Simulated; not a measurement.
# Sc2Si2Se: from a guess to a relaxed structure

Aim: relax a trial structure of Sc2Si2Se and see where it ends.

Program: an electronic-structure code. Level of theory: DFT PBE, scalar-relativistic, plane waves, PAW. These are calculated values, not measurements.

### 1 The starting structure

Symmetry: I4/mmm, No. 139, tetragonal system. Conventional cell: a = 5.186 Å, b = 5.186 Å, c = 6.831 Å, α = 90.00°, β = 90.00°, γ = 90.00°. Sc (site symmetry 4mm) has 1 Se at 2.11 Å and 1 Sc at 2.61 Å and 4 Si at 2.62 Å as nearest neighbours. Si (site symmetry -4m2) is surrounded by 4 Sc at 2.62 Å. Se (site symmetry 4/mmm) is surrounded by 2 Sc at 2.11 Å.

Structure file:

```cif
data_structure
_symmetry_space_group_name_H-M 'P 1'
_symmetry_Int_Tables_number 1
_cell_length_a 5.0109
_cell_length_b 5.0109
_cell_length_c 5.0109
_cell_angle_alpha 117.681
_cell_angle_beta 117.681
_cell_angle_gamma 94.066
_cell_volume 91.84
loop_
_atom_site_label
_atom_site_type_symbol
_atom_site_fract_x
_atom_site_fract_y
_atom_site_fract_z
_atom_site_occupancy
Sc1 Sc 0.19079 0.19079 0.00000 1
Sc2 Sc 0.80921 0.80921 0.00000 1
Si1 Si 0.75000 0.25000 0.50000 1
Si2 Si 0.25000 0.75000 0.50000 1
Se1 Se 0.50000 0.50000 0.00000 1
```

Recipe of the guess: random cell by space group and Wyckoff sites (I4/mmm, No. 139). The dimensions are guesses.

### 2 A first look at the guess

Contents of input.yaml:

```yaml
crystal:
  lattice:
    - [-2.59277269, 2.59277269, 3.41535297]
    - [2.59277269, -2.59277269, 3.41535297]
    - [2.59277269, 2.59277269, -3.41535297]
  atoms:
    - { symbol: Sc, position: [0.19078787, 0.19078787, 0.0] }
    - { symbol: Sc, position: [0.80921213, 0.80921213, 0.0] }
    - { symbol: Si, position: [0.75, 0.25, 0.5] }
    - { symbol: Si, position: [0.25, 0.75, 0.5] }
    - { symbol: Se, position: [0.5, 0.5, 0.0] }
basis:
  ecutwfc: 420
kpoints:
  mp_grid: { grid: [6, 6, 6] }
hamiltonian:
  xc: pbe
scf:
  occupations: { method: gaussian, width: 0.1 }
  lower_state_search: "off"
output:
  forces: true
  stress: true
  eigenvalues: true
```

Launch:

```console
> dft run input.yaml --threads 1 --pin off --max-ram 2560MiB --backend cpu --events-out ev --progress --plain --runs-dir out
```

Standard output, cut to the lines that bear on the results:

```text
Warning: RAYON_NUM_THREADS=1 ignored (pool sized by the plan → 1); use --threads N
[...]
Pseudopotentials: kind: paw
Pseudopotential: Sc, paw, valence charge 11, recommended cutoff 420 eV (normal), Sc.paw
Pseudopotential: Si, paw, valence charge 4, recommended cutoff 420 eV (normal), Si.paw
Pseudopotential: Se, paw, valence charge 16, recommended cutoff 420 eV (normal), Se.paw
Functional definition: PBE
[...]
Crystal: 5 atoms, lattice volume = 91.838 Å³
Basis set: ecut = 420 eV, 1803 PW (Γ), exchange–correlation on 72×72×72 points (8 copies of the dense FFT grid, shifted against one another)
Bands: 28, of which v1, the nominal top of the filled ones, is band 23 counted from 1 (22 counted from 0)
Symmetry: 16 space group operations
[...]
SCF converged after 7 iterations
Free energy (F): -11008.760798 eV
[...]
E sigma→0 (E₀):  -11008.750827 eV
Entropy (-TS):   -0.019941 eV (-3.988 meV/atom)
Fermi energy:    10.521204 eV
[...]
--- Forces (eV/Å), atoms counted from 1 ---
  atom   1  Sc     0.00000000     0.00000000    -5.29149784
  atom   2  Sc    -0.00000000    -0.00000000     5.29149784
  atom   3  Si     0.00000000    -0.00000000     0.00000000
  atom   4  Si     0.00000000     0.00000000     0.00000000
  atom   5  Se     0.00000000     0.00000000     0.00000000
[...]
--- Stress (GPa, compression-positive) ---
        9.327190       0.000000       0.000000
        0.000000       9.327190      -0.000000
       -0.000000      -0.000000      57.856603
  P = ⅓ Tr σ = 25.5037 GPa (255.037 kbar)
--- Band table (eV; the first three rows and the last of 30) ---
[...]
```

It took 5.6 s on 1 thread of Arm Neoverse V1, shared host; peak memory 0.39 GiB.

Read-out: pressure 25.5 GPa, largest force 5.29 eV/Å, gap on this mesh none (metal). A cheap, loose relaxation comes first.

(Continued in part 2 of 3.)
